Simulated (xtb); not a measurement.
# CH9B2Si− (SMILES [BH3-]BC[SiH3]): levels of theory compared

Aim: a comparison of 4 runs (GFN-FF, GFN2-xTB, GFN0-xTB, GFN1-xTB) of CH9B2Si−. 

The results are computed with xtb 6.7.1.

5 further runs of the same task are left out: 5 set aside as unsound or not needed.

## Step 1: The structure to begin with

The species is CH9B2Si− (13 atoms), meant as a singlet with charge -1. SMILES: `[BH3-]BC[SiH3]`. The coordinates come from a GFN2-xTB relaxation. This is one conformer, not always the lowest.

Bond lengths: B1–B2 1.676 Å, B2–C3 1.603 Å, C3–Si4 1.876 Å, B1–H5 1.236 Å, B1–H6 1.241 Å, B1–H7 1.234 Å, B2–H8 1.203 Å, C3–H9 1.094 Å, C3–H10 1.099 Å, Si4–H11 1.467 Å, Si4–H12 1.477 Å, Si4–H13 1.490 Å. Some angles: B1–B2–C3 122.6°, B2–C3–Si4 110.1°, B1–B2–H8 125.7°, C3–B2–H8 111.6°, B2–B1–H5 114.5°, B2–B1–H6 106.6°, B2–B1–H7 115.0°, B2–C3–H9 111.8°, B2–C3–H10 112.4°, Si4–C3–H9 107.6°.

## Step 2: Energy and gradient at GFN-FF (run 1)

Input file xtb.inp:

```
$chrg -1
$spin 0
$end
```

Input file mol.xyz:

```xyz
13

B     -0.99605     1.56136    -1.00292
B     -0.80886     0.56251     0.33036
C      0.62210     0.02246     0.81090
Si     0.87249    -1.74540     0.23426
H     -0.14030     1.40948    -1.88172
H     -0.86694     2.72580    -0.59332
H     -2.10539     1.51053    -1.54111
H     -1.68600     0.21823     1.07850
H      1.44087     0.62224     0.40251
H      0.73061     0.04210     1.90446
H      0.84200    -1.94039    -1.21905
H     -0.09541    -2.70021     0.81201
H      2.19089    -2.28872     0.66512
```

Launch:

```console
$ xtb mol.xyz -I xtb.inp --gff --grad | tee out.txt
```

The log of the run:

```text
* xtb version 6.7.1
[...]
         ::                     SUMMARY                     ::
         :::::::::::::::::::::::::::::::::::::::::::::::::::::
         :: total energy              -2.378877304241 Eh    ::
         :: gradient norm              0.046412700679 Eh/a0 ::
         ::.................................................::
         :: bond energy               -1.328785051303 Eh    ::
         :: angle energy               0.019077610862 Eh    ::
         :: torsion energy             0.000371015495 Eh    ::
         :: repulsion energy           0.039811962552 Eh    ::
         :: electrostat energy        -1.102792763631 Eh    ::
         :: dispersion energy         -0.006487510291 Eh    ::
         :: HB energy                  0.000000000000 Eh    ::
         :: XB energy                  0.000000000000 Eh    ::
         :: bonded atm energy         -0.000072567926 Eh    ::
         :: external energy            0.000000000000 Eh    ::
         :: add. restraining           0.000000000000 Eh    ::
         :: total charge              -1.000000000000 e     ::
[...]
molecular dipole:
                 x           y           z       tot (Debye)
 q only:        0.051       0.170       0.065       0.479
           -------------------------------------------------
          | TOTAL ENERGY               -2.378877304241 Eh   |
          | GRADIENT NORM               0.046412700679 Eh/α |
           -------------------------------------------------
########################################################################
[WARNING] Runtime exception occurred
-1- gfnff_setup: Could not read topology file.
########################################################################
[...]
```

Standard error:

```text
normal termination of xtb
```

Wall time 0.022 s (1 thread of Intel Xeon 6975P-C (Granite Rapids), shared host).

## Step 3: Energy and forces at GFN2-xTB (run 2)

Input file struc.xyz:

```xyz
13
CH9B2Si
B     -0.99605000     1.56136000    -1.00292000
B     -0.80886000     0.56251000     0.33036000
C      0.62210000     0.02246000     0.81090000
Si     0.87249000    -1.74540000     0.23426000
H     -0.14030000     1.40948000    -1.88172000
H     -0.86694000     2.72580000    -0.59332000
H     -2.10539000     1.51053000    -1.54111000
H     -1.68600000     0.21823000     1.07850000
H      1.44087000     0.62224000     0.40251000
H      0.73061000     0.04210000     1.90446000
H      0.84200000    -1.94039000    -1.21905000
H     -0.09541000    -2.70021000     0.81201000
H      2.19089000    -2.28872000     0.66512000
```

Launch:

```console
$ xtb struc.xyz --json --gfn 2 --grad --chrg -1 -u 0 | tee out.txt
```

The log of the run:

```text
* xtb version 6.7.1
[...]
          :  # basis functions                  31          :
[...]
          :  # electrons                        24          :
[...]
          :  Hamiltonian                  GFN2-xTB          :
[...]
          :  net charge                         -1          :
          :  unpaired electrons                  0          :
[...]
   *** convergence criteria satisfied after 13 iterations ***
[...]
         ::                     SUMMARY                     ::
         :::::::::::::::::::::::::::::::::::::::::::::::::::::
         :: total energy             -11.073564324077 Eh    ::
         :: gradient norm              0.000204068854 Eh/a0 ::
         :: HOMO-LUMO gap              2.336416942539 eV    ::
         ::.................................................::
         :: SCC energy               -11.190650378846 Eh    ::
         :: -> isotropic ES            0.171853371234 Eh    ::
         :: -> anisotropic ES          0.020629463992 Eh    ::
         :: -> anisotropic XC          0.004360435021 Eh    ::
         :: -> dispersion             -0.010427247217 Eh    ::
         :: repulsion energy           0.117086054770 Eh    ::
         :: add. restraining           0.000000000000 Eh    ::
         :: total charge              -1.000000000000 e     ::
         :::::::::::::::::::::::::::::::::::::::::::::::::::::
[...]
        12        2.0000           -0.1260242              -3.4293 (HOMO)
        13                         -0.0401625              -1.0929 (LUMO)
[...]
     #   Z          covCN         q      C6AA      α(0)
     1   5 B        3.664     0.109    20.515     7.357
     2   5 B        2.801     0.177    18.608     7.209
     3   6 C        3.621    -0.209    25.183     7.235
     4  14 Si       3.644     0.444    98.960    19.076
     5   1 H        0.904    -0.282    19.662     6.937
     6   1 H        0.899    -0.250    15.518     6.164
     7   1 H        0.905    -0.277    18.946     6.809
     8   1 H        0.925    -0.226    12.990     5.636
     9   1 H        0.924    -0.009     3.222     2.807
    10   1 H        0.923    -0.027     3.572     2.955
    11   1 H        0.917    -0.133     6.879     4.102
    12   1 H        0.914    -0.149     7.659     4.329
    13   1 H        0.910    -0.168     8.684     4.610
[...]
          | TOTAL ENERGY              -11.073564324077 Eh   |
          | GRADIENT NORM               0.000204068854 Eh/α |
          | HOMO-LUMO GAP               2.336416942539 eV   |
           -------------------------------------------------
[...]
```

Standard error:

```text
normal termination of xtb
```

Run time: 0.03 s. Hardware: 1 thread of Intel Xeon 6975P-C (Granite Rapids), shared host.

Run 3 isn't shown in full; the table further down has it.

## Step 4: Energy and gradient at GFN1-xTB (run 4)

Input file xcontrol:

```
$chrg -1
$spin 0
$end
```

struc.xyz is that of step 3.

Launch:

```console
$ xtb --grad -I xcontrol --gfn 1 --json -- struc.xyz > xtb.out
```

The log of the run:

```text
* xtb version 6.7.1
[...]
          :  # basis functions                  40          :
[...]
          :  # electrons                        24          :
[...]
          :  Hamiltonian                  GFN1-xTB          :
[...]
          :  net charge                         -1          :
          :  unpaired electrons                  0          :
[...]
   *** convergence criteria satisfied after 10 iterations ***
[...]
         ::                     SUMMARY                     ::
         :::::::::::::::::::::::::::::::::::::::::::::::::::::
         :: total energy             -11.810365008617 Eh    ::
         :: gradient norm              0.033277973229 Eh/a0 ::
         :: HOMO-LUMO gap              3.429580746807 eV    ::
         ::.................................................::
         :: SCC energy               -11.936070631030 Eh    ::
         :: -> electrostatic           0.112182727726 Eh    ::
         :: repulsion energy           0.129750111746 Eh    ::
         :: dispersion energy         -0.004044489333 Eh    ::
         :: halogen bond corr.         0.000000000000 Eh    ::
         :: add. restraining           0.000000000000 Eh    ::
         :: total charge              -1.000000000000 e     ::
         :::::::::::::::::::::::::::::::::::::::::::::::::::::
[...]
        12        2.0000           -0.2013412              -5.4788 (HOMO)
        13                         -0.0753064              -2.0492 (LUMO)
[...]
     #   Z sym  total        # sym  WBO       # sym  WBO       # sym  WBO
 ---------------------------------------------------------------------------
     1   5 B    3.862 --     2 B    1.058     7 H    0.938     5 H    0.937
                             6 H    0.881
     2   5 B    3.173 --     1 B    1.058     8 H    0.934     3 C    0.904
                             4 Si   0.121
     3   6 C    3.941 --     4 Si   1.149     9 H    0.906    10 H    0.906
                             2 B    0.904
     4  14 Si   4.284 --     3 C    1.149    11 H    0.945    12 H    0.943
                            13 H    0.939     2 B    0.121
     5   1 H    0.982 --     1 B    0.937
     6   1 H    0.992 --     1 B    0.881
     7   1 H    0.986 --     1 B    0.938
     8   1 H    0.981 --     2 B    0.934
     9   1 H    1.011 --     3 C    0.906
[...]
          | TOTAL ENERGY              -11.810365008617 Eh   |
          | GRADIENT NORM               0.033277973229 Eh/α |
          | HOMO-LUMO GAP               3.429580746807 eV   |
           -------------------------------------------------
[...]
```

Standard error:

```text
normal termination of xtb
```

It took 0.034 s on 1 thread of Intel Xeon 6975P-C (Granite Rapids), shared host.

## Step 5: The series

| run | level | energy (Eh) | dispersion energy (kJ/mol) | largest force (eV/Å) | wall time |
| --- | --- | --- | --- | --- | --- |
| 1 | GFN-FF | -2.378877 | -17.03 | 1.233 | 0.022 s |
| 2 | GFN2-xTB | -11.073564 | -27.38 | 0.004 | 0.03 s |
| 3 | GFN0-xTB | -13.024150 | -9.57 | 0.866 | 0.026 s |
| 4 | GFN1-xTB | -11.810365 | -10.62 | 1.105 | 0.034 s |

## Step 6: What came out

| quantity | value |
| --- | --- |
| run 4: total energy | -11.81037 Eh |
| run 4: HOMO energy | -5.48 eV |
| run 4: LUMO energy | -2.05 eV |
| run 4: HOMO–LUMO gap | 3.43 eV |
| run 4: dispersion energy | -10.62 kJ/mol |
| run 4: largest force on an atom | 1.105 eV/Å |

Over runs 2, 3, 4 the HOMO–LUMO gap runs from 2.34 eV (GFN2-xTB) to 3.47 eV (GFN0-xTB). Force-field and semi-empirical energies have zeros of their own, so their totals don't compare. All runs together took 0.11 s, the longest 0.034 s.
